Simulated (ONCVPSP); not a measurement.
# Hf: generating and testing an ONCV potential

Aim: build the potential from the settings below, then test how well it stands in for the atom: other configurations, scattering, ghost states and the plane-wave cutoff that it needs.

Program: ONCVPSP 4.0.1. Reference atom: PBE, scalar-relativistic, spherical and spin-unpolarised. All values are calculated.

### 1 The design

Typed settings, in words:

```
element                 : hafnium (Hf, Z = 72)
type                    : optimised norm-conserving Vanderbilt (ONCV)
frozen core             : [Kr] 4d10 4f14 5s2
valence charge          : 10
reference configuration : 5p6 5d2 6s1.5 (charge +0.5)
partial waves           : 6s: rc 2.85 bohr, ncon 3, nbas 7, qcut 2.4 1/bohr, 2 projectors, debl 0.4 Ha; 5p: rc 2.15 bohr, ncon 3, nbas 7, qcut 7.3 1/bohr, 2 projectors, debl 3 Ha; 5d: rc 2.15 bohr, ncon 4, nbas 9, qcut 7.3 1/bohr, local
local potential         : the d channel
core correction         : Teter function, fcfact 1.5, rcfact 1.65
```

An earlier all-electron run gives the scale for the radii.

All-electron outer shells of the reference configuration (PBE, scalar-relativistic, ld1.x):

```tsv
shell	level (eV)	outermost node (bohr)	outermost maximum (bohr)
5p	-38.88	0.60	1.16
4f	-20.13	–	0.45
6s	-7.95	1.36	2.85
5d	-5.81	0.67	1.69
6p	-3.77	1.65	3.80
```

### 2 Generation

Hf.dat

```
# ATOM AND REFERENCE CONFIGURATION
# atsym  z   nc   nv     iexc    psfile
  Hf 72.00   11    3        4      upf
#
#   n    l    f
    1    0    2.00
    2    0    2.00
    2    1    6.00
    3    0    2.00
    3    1    6.00
    3    2   10.00
    4    0    2.00
    4    1    6.00
    4    2   10.00
    4    3   14.00
    5    0    2.00
    5    1    6.00
    5    2    2.00
    6    0    1.50
#
# PSEUDOPOTENTIAL AND OPTIMIZATION
# lmax
    2
#
#   l,   rc,      ep,       ncon, nbas, qcut
    0    2.85    0.00    3    7    2.40
    1    2.15    0.00    3    7    7.30
    2    2.15    0.00    4    9    7.30
#
# LOCAL POTENTIAL
# lloc, lpopt,  rc(5),   dvloc0
    2    5    2.15    0.00
#
# VANDERBILT-KLEINMAN-BYLANDER PROJECTORs
# l, nproj, debl
    0    2    0.40
    1    2    3.00
    2    0    1.30
#
# MODEL CORE CHARGE
# icmod, fcfact, rcfact
    3    1.50    1.65
#
# LOG DERIVATIVE ANALYSIS
# epsh1, epsh2, depsh
   -3.00    5.00    0.02
#
# OUTPUT GRID
# rlmax, drl
    6.00    0.01
#
# TEST CONFIGURATIONS
# ncnf
    4
# nvcnf
#   n    l    f
    3
    5    1    6.00
    5    2    2.00
    6    0    2.00
#
    3
    5    1    6.00
    5    2    2.00
    6    0    1.00
#
    3
    5    1    6.00
    5    2    2.00
    6    0    0.00
#
    4
    5    1    6.00
    5    2    1.00
    6    0    2.00
    6    1    1.00
#
```

Run with:

```console
$ oncvpsp.x < Hf.dat > Hf.out
```

What the program wrote to Hf.out (without the consistency checks and plot data):

```text
ONCVPSP  (Optimized Norm-Conservinng Vanderbilt PSeudopotential)
scalar-relativistic version 4.0.1

#   n    l    f        energy (Ha)
    1    0    2.00    -2.3994275E+03
    2    0    2.00    -4.1044391E+02
    2    1    6.00    -3.6037900E+02
    3    0    2.00    -9.3614609E+01
    3    1    6.00    -7.8660422E+01
    3    2   10.00    -6.0972644E+01
    4    0    2.00    -1.8956990E+01
    4    1    6.00    -1.4052000E+01
    4    2   10.00    -7.7160758E+00
    4    3   14.00    -7.3968124E-01
    5    0    2.00    -2.5838085E+00
    5    1    6.00    -1.4287113E+00
    5    2    2.00    -2.1345581E-01
    6    0    1.50    -2.9211478E-01

Reference configufation results
  iterations    33
  all-electron total energy (Ha)   -1.50780973D+04

Begin loop to  construct optimized pseudo wave functions
and semi-local pseudopoentials for all angular momenta

   Wellstate for l =  0  n =  7
     eigenvalue =   0.1079
     asymptotic potential =   0.6079
     half-point radius =  7.9788

Calculating optimized projector #   1

 for l=   0

    Fraction of norm inside rc  0.377001
    Optimizing pswf for qcut=   2.40 a_B^-1,  ecut=   2.89 Ha
    Residual kinetic energy error=  4.22D-04 Ha

    Energy error per electron        Cutoff
         Ha          eV             Ha
         0.01000     0.27211        1.58
         0.00100     0.02721        2.60
         0.00010     0.00272        8.18
         0.00001     0.00027       17.75

Calculating optimized projector #   2

 for l=   0

    Fraction of norm inside rc  0.170493
    Optimizing pswf for qcut=   2.40 a_B^-1,  ecut=   2.89 Ha
    Residual kinetic energy error=  6.22D-04 Ha

    Energy error per electron        Cutoff
         Ha          eV             Ha
         0.01000     0.27211        1.78
         0.00100     0.02721        2.72
         0.00010     0.00272        5.80
         0.00001     0.00027       22.69

   Wellstate for l =  1  n =  7
     eigenvalue =   1.5713
     asymptotic potential =   2.0713
     half-point radius =  3.6478

Calculating optimized projector #   1

 for l=   1

    Fraction of norm inside rc  0.939185
    Optimizing pswf for qcut=   7.30 a_B^-1,  ecut=  26.67 Ha
    Residual kinetic energy error=  2.39D-08 Ha

    Energy error per electron        Cutoff
         Ha          eV             Ha
         0.01000     0.27211        7.78
         0.00100     0.02721        9.91
         0.00010     0.00272       11.91
         0.00001     0.00027       18.78

Calculating optimized projector #   2

 for l=   1

    Fraction of norm inside rc  0.184469
    Optimizing pswf for qcut=   7.30 a_B^-1,  ecut=  26.67 Ha
    Residual kinetic energy error=  6.84D-08 Ha

    Energy error per electron        Cutoff
         Ha          eV             Ha
         0.01000     0.27211        7.43
         0.00100     0.02721       10.03
         0.00010     0.00272       18.66
         0.00001     0.00027       21.84

Calculating optimized projector #   1

 for l=   2

    Fraction of norm inside rc  0.502710
    Optimizing pswf for qcut=   7.30 a_B^-1,  ecut=  26.67 Ha
    Residual kinetic energy error=  2.38D-09 Ha

    Energy error per electron        Cutoff
         Ha          eV             Ha
         0.01000     0.27211        9.11
         0.00100     0.02721       12.82
         0.00010     0.00272       16.12
         0.00001     0.00027       19.04

Construct Vanderbilt / Kleinmman-Bylander projectors

B matrix Hermiticity error, ll=   0
   1   2    1.4585E-05

  Orthonormal projector coefficients  3.5517E+00  3.3553E-01

B matrix Hermiticity error, ll=   1
   1   2   -3.7407E-04

  Orthonormal projector coefficients  1.7908E+00 -5.8966E-02

Model core correction analysis
  based on d2Exc/dn_idn_j

d2excae - all-electron derivatives

   -2.455470D-02   -1.314083D-02   -3.087212D-03
   -1.314070D-02   -1.935406D-02   -1.748263D-02
   -3.086198D-03   -1.747890D-02   -2.913694D-02

d2excps - pseudofunction derivatives with no core correction

   -3.901347D-02   -1.706662D-02   -3.928637D-03
   -1.706674D-02   -2.183903D-02   -1.892463D-02
   -3.927437D-03   -1.892002D-02   -2.990653D-02

rms 2nd derivative error    5.293820E-03

rmatch, rhocmatch    1.2072    4.1640

Teter function model core charge with specified parameters

d2excps - pseudofunction derivatives with core correction

   -2.946957D-02   -1.387556D-02   -3.605946D-03
   -1.387544D-02   -1.945988D-02   -1.809737D-02
   -3.605023D-03   -1.809382D-02   -2.914024D-02

rms 2nd derivative error    1.717269E-03

Pseudoatom total energy  -31.542720

Diagnostic tests using Vanderbilt-Kleinman-Bylander pseudopotentials
  1 or more projectors used as specified by nproj input data

   l    rcore       rmatch      e in        delta e   norm test  slope test

   0   2.8567606   2.9434980  -0.2921148   0.0000156   1.0000291   1.0009724
   0   2.8567606   2.9434980   0.1078852   0.0000533   1.0000769   1.0000769

   1   2.1565958   2.2220747  -1.4287113  -0.0000017   1.0001874   1.0001863
   1   2.1565958   2.2220747   1.5712887   0.0000280   1.0000481   1.0000481

   2   2.1565958   2.2220747  -0.2134558   0.0000002   1.0000010   1.0000008

 Testing for bound ghosts
   n   l    E NL Schr. Eq   E Basis Diag.   E Cutoff

       0                       -1.060221     22.87  WARNING - GHOST(-)
   1   0       -0.292099       -0.291191     22.87

   2   1       -1.428713       -1.428712     48.23

 Testing for highly-localized positive-energy ghosts
       l    <radius>/rc     E Basis Diag.   E Cutoff

Test configuration 0

   n   l     f        eae           eps        diff
   1   0  2.0000-2399.42752456
   2   0  2.0000 -410.44391336
   2   1  6.0000 -360.37899649
   3   0  2.0000  -93.61460852
   3   1  6.0000  -78.66042154
   3   2 10.0000  -60.97264366
   4   0  2.0000  -18.95698990
   4   1  6.0000  -14.05199968
   4   2 10.0000   -7.71607578
   4   3 14.0000   -0.73968124
   5   0  2.0000   -2.58380851
   5   1  6.0000   -1.42871130   -1.42871296   -1.67D-06
   5   2  2.0000   -0.21345581   -0.21345556    2.46D-07
   6   0  1.5000   -0.29211478   -0.29209919    1.56D-05

    Total energies and differences
      AE_ref= -1.50780973D+04  AE_tst= -1.50780973D+04  dif=  0.00D+00
      PS_ref= -3.15427202D+01  PS_tst= -3.15427202D+01  dif=  3.20D-14
      PSP excitation error= -3.20D-14

Test configuration 1

   n   l     f        eae           eps        diff
   1   0  2.0000-2399.30568621
   2   0  2.0000 -410.32280412
   2   1  6.0000 -360.25786044
   3   0  2.0000  -93.49347343
   3   1  6.0000  -78.53928473
   3   2 10.0000  -60.85154841
   4   0  2.0000  -18.83584153
   4   1  6.0000  -13.93086894
   4   2 10.0000   -7.59500160
   4   3 14.0000   -0.61866015
   5   0  2.0000   -2.46279842
   5   1  6.0000   -1.30732029   -1.30854310   -1.22D-03
   5   2  2.0000   -0.09881713   -0.09902965   -2.13D-04
   6   0  2.0000   -0.18773180   -0.18756477    1.67D-04

    Total energies and differences
      AE_ref= -1.50780973D+04  AE_tst= -1.50782169D+04  dif= -1.20D-01
      PS_ref= -3.15427202D+01  PS_tst= -3.16623120D+01  dif= -1.20D-01
      PSP excitation error= -2.47D-06

Test configuration 2

   n   l     f        eae           eps        diff
   1   0  2.0000-2399.56221865
   2   0  2.0000 -410.57774446
   2   1  6.0000 -360.51286416
   3   0  2.0000  -93.74834921
   3   1  6.0000  -78.79416547
   3   2 10.0000  -61.10635536
   4   0  2.0000  -19.09076714
   4   1  6.0000  -14.18576903
   4   2 10.0000   -7.84979571
   4   3 14.0000   -0.87331243
   5   0  2.0000   -2.71739516
   5   1  6.0000   -1.56237824   -1.56107543    1.30D-03
   5   2  2.0000   -0.33833498   -0.33810818    2.27D-04
   6   0  1.0000   -0.40333574   -0.40352542   -1.90D-04

    Total energies and differences
      AE_ref= -1.50780973D+04  AE_tst= -1.50779237D+04  dif=  1.74D-01
      PS_ref= -3.15427202D+01  PS_tst= -3.13690708D+01  dif=  1.74D-01
      PSP excitation error= -1.00D-04

Test configuration 3

   n   l     f        eae           eps        diff
   1   0  2.0000-2399.86452485
   2   0  2.0000 -410.87786526
   2   1  6.0000 -360.81309086
   3   0  2.0000  -94.04788888
   3   1  6.0000  -79.09371685
   3   2 10.0000  -61.40587446
   4   0  2.0000  -19.39047334
   4   1  6.0000  -14.48549530
   4   2 10.0000   -8.14945118
   4   3 14.0000   -1.17266053
   5   0  2.0000   -3.01650037
   5   1  6.0000   -1.86045423   -1.85670163    3.75D-03
   5   2  2.0000   -0.61387286   -0.61354710    3.26D-04

    Total energies and differences
      AE_ref= -1.50780973D+04  AE_tst= -1.50774026D+04  dif=  6.95D-01
      PS_ref= -3.15427202D+01  PS_tst= -3.08472151D+01  dif=  6.96D-01
      PSP excitation error= -8.56D-04

Test configuration 4

   n   l     f        eae           eps        diff
   1   0  2.0000-2399.42925919
   2   0  2.0000 -410.44921064
   2   1  6.0000 -360.38417567
   3   0  2.0000  -93.61847980
   3   1  6.0000  -78.66429333
   3   2 10.0000  -60.97691459
   4   0  2.0000  -18.96125366
   4   1  6.0000  -14.05652119
   4   2 10.0000   -7.72109683
   4   3 14.0000   -0.74474041
   5   0  2.0000   -2.58922751
   5   1  6.0000   -1.42758917   -1.43298278   -5.39D-03
   5   2  1.0000   -0.18261200   -0.18434050   -1.73D-03
   6   0  2.0000   -0.24095941   -0.24040295    5.56D-04
   6   1  1.0000   -0.08404710   -0.08423119   -1.84D-04

    Total energies and differences
      AE_ref= -1.50780973D+04  AE_tst= -1.50781448D+04  dif= -4.75D-02
      PS_ref= -3.15427202D+01  PS_tst= -3.15896105D+01  dif= -4.69D-02
      PSP excitation error= -5.90D-04
```

It took 4.1 s on 1 thread, shared host.

Partial waves on a coarse radial grid (AE all-electron, PS pseudo):

```tsv
r (bohr)	5p AE	5p PS
0.143	0.3340	0.0379
0.285	-0.2519	0.1440
0.428	-0.4841	0.3016
0.570	-0.0942	0.4822
0.713	0.3944	0.6593
0.855	0.7468	0.8047
0.998	0.9372	0.9022
1.140	0.9975	0.9427
1.283	0.9726	0.9299
1.425	0.8990	0.8746
1.568	0.8014	0.7907
1.710	0.6975	0.6941
1.853	0.5958	0.5952
1.995	0.5029	0.5028
2.138	0.4198	0.4197
2.280	0.3482	0.3482
2.423	0.2868	0.2867
2.565	0.2354	0.2353
2.708	0.1922	0.1921
2.850	0.1566	0.1566
2.992	0.1273	0.1273
3.135	0.1031	0.1031
3.278	0.0833	0.0833
3.420	0.0673	0.0673
3.563	0.0541	0.0541
3.705	0.0436	0.0436
```

Densities times 4π (e/bohr³); a dash where the program caps the true core:

```tsv
r (bohr)	pseudo valence	true core	model core
0.143	0.4244	–	6.145
0.428	3.033	–	5.394
0.713	5.368	–	4.144
0.998	5.335	11.45	2.766
1.283	3.637	2.954	1.585
1.568	1.95	0.8457	0.7639
1.853	0.9543	0.2497	0.2997
2.138	0.4919	0.07643	0.09019
2.423	0.2871	0.02455	0.01837
2.708	0.1856	0.008335	0.001736
2.992	0.126	0.003006	6e-07
3.278	0.08691	0.001131	0.0001302
3.563	0.06014	0.0004449	6.912e-05
```

### 3 Transferability, from the output's test configurations

Energies count from the reference configuration 5p6 5d2 6s1.5; the error is all-electron less pseudo.

```tsv
valence configuration	charge	ΔE all-electron (eV)	error AE − PS (meV)
5p6 5d2 6s2	0	-3.254	-0.1
5p6 5d2 6s1	+1	4.723	-2.7
5p6 5d2 6s0	+2	18.902	-23
5p6 5d1 6s2 6p1	0	-1.292	-16
```

### 4 Scattering by logarithmic derivatives

Taken from the files of the generation run. The phase is arctan(r·R′/R) of the radial function R, unwrapped, with energies in Ha. A pole is an energy at which the radial function vanishes at the test radius. The pseudo phase is shifted by a multiple of π to meet the all-electron one at the reference energy. Levels narrower than the energy grid can be missing from the poles. Where the grid stepped over a known ghost or core level, its pole and its step of π were put in at the level's energy. The last column is the largest difference on the grid between −0.5 and +0.5 Ha.

| channel | radius (bohr) | reference (Ha) | poles AE | poles PS | window around the reference with phases within 0.05 rad (Ha) | largest difference near zero (rad) |
| --- | --- | --- | --- | --- | --- | --- |
| s | 2.89 | -0.29 | -2.58, 0.71, 4.58 | -1.06, 0.71, 3.21 | -1.0 to 1.7 | 0.000 |
| p | 2.18 | -1.43 | -1.17, 4.00 | -1.17, 3.92 | the whole range | 0.003 |
| d | 2.18 | -0.21 | 0.65 | 0.64 | below 1.9 | 0.001 |

Phases (rad) along the scan:

```tsv
E (Ha)	p AE	p PS	d AE	d PS
-2.98	1.266	1.266	1.320	1.319
-2.54	1.190	1.189	1.288	1.287
-2.10	0.984	0.983	1.240	1.240
-1.66	-0.502	-0.503	1.162	1.161
-1.22	-1.540	-1.540	1.003	1.002
-0.78	-1.735	-1.736	0.530	0.527
-0.34	-1.873	-1.874	-0.750	-0.751
0.10	-2.066	-2.068	-1.338	-1.339
0.54	-2.500	-2.504	-1.538	-1.541
0.98	-3.493	-3.496	-1.659	-1.665
1.42	-4.161	-4.162	-1.776	-1.791
1.86	-4.409	-4.409	-1.955	-2.001
2.30	-4.527	-4.527	-2.414	-2.630
2.74	-4.597	-4.598	-3.629	-3.902
3.18	-4.646	-4.648	-4.254	-4.348
3.62	-4.684	-4.688	-4.455	-4.504
4.06	-4.717	-4.723	-4.550	-4.584
4.50	-4.748	-4.758	-4.608	-4.637
4.94	-4.781	-4.799	-4.649	-4.676
```

### 5 Plane-wave cutoff and ghosts

From the same output: the cutoffs (Ha) at which the residual kinetic energy of the hardest occupied pseudo-wave falls to 1 and 0.1 mHa per electron are 13 Ha and 16 Ha.

The program's own ghost test: GHOST(-) flagged for s at -28.9 eV; no localised positive-energy state flagged.

Cutoff (Ha) at which the first wave of each channel reaches a given error (Ha per electron):

```tsv
error	s	p	d
1.0e-02	1.6	7.8	9.1
3.2e-03	2.2	8.9	10.9
1.0e-03	2.6	9.9	12.8
3.2e-04	3.1	10.9	14.5
1.0e-04	8.2	11.9	16.1
3.2e-05	15.1	15.9	17.7
1.0e-05	17.8	18.8	19.0
```

### 6 Results

| quantity | value |
| --- | --- |
| cutoffs for 1 and 0.1 mHa per electron, occupied waves | 13 Ha and 16 Ha |
| bound ghosts | s at -28.85 eV |
| GHOST(+) flags | none at low energy |
| largest test error (AE − PS) | -23 meV, for 5p6 5d2 6s0 |
| largest phase difference near zero energy, channels read | 0.003 rad |
| rms error of d²Exc/dn², without and with the model core | 5.29 and 1.72 mHa |

A bound ghost (s) makes it unfit for use: electrons can fall into a state that the atom doesn't have. The worst unpolarised test, 5p6 5d2 6s0, is off by 23 meV on 18.9 eV; by total energies transferability rates as good. Atomic tests can pass in spite of a ghost, since they solve only for the levels asked. It counts as soft on the atom at that tolerance, with 13 Ha needed at the looser tolerance. The 5d wave sets it; 5p needs 10 Ha. Near zero energy the phases of the channels with partial waves agree within 0.003 rad. Note that the frozen 4f shell (-20 eV) lies no deeper than the valence 5p shell (-39 eV). These are tests on the free atom; a crystal test is still owed.
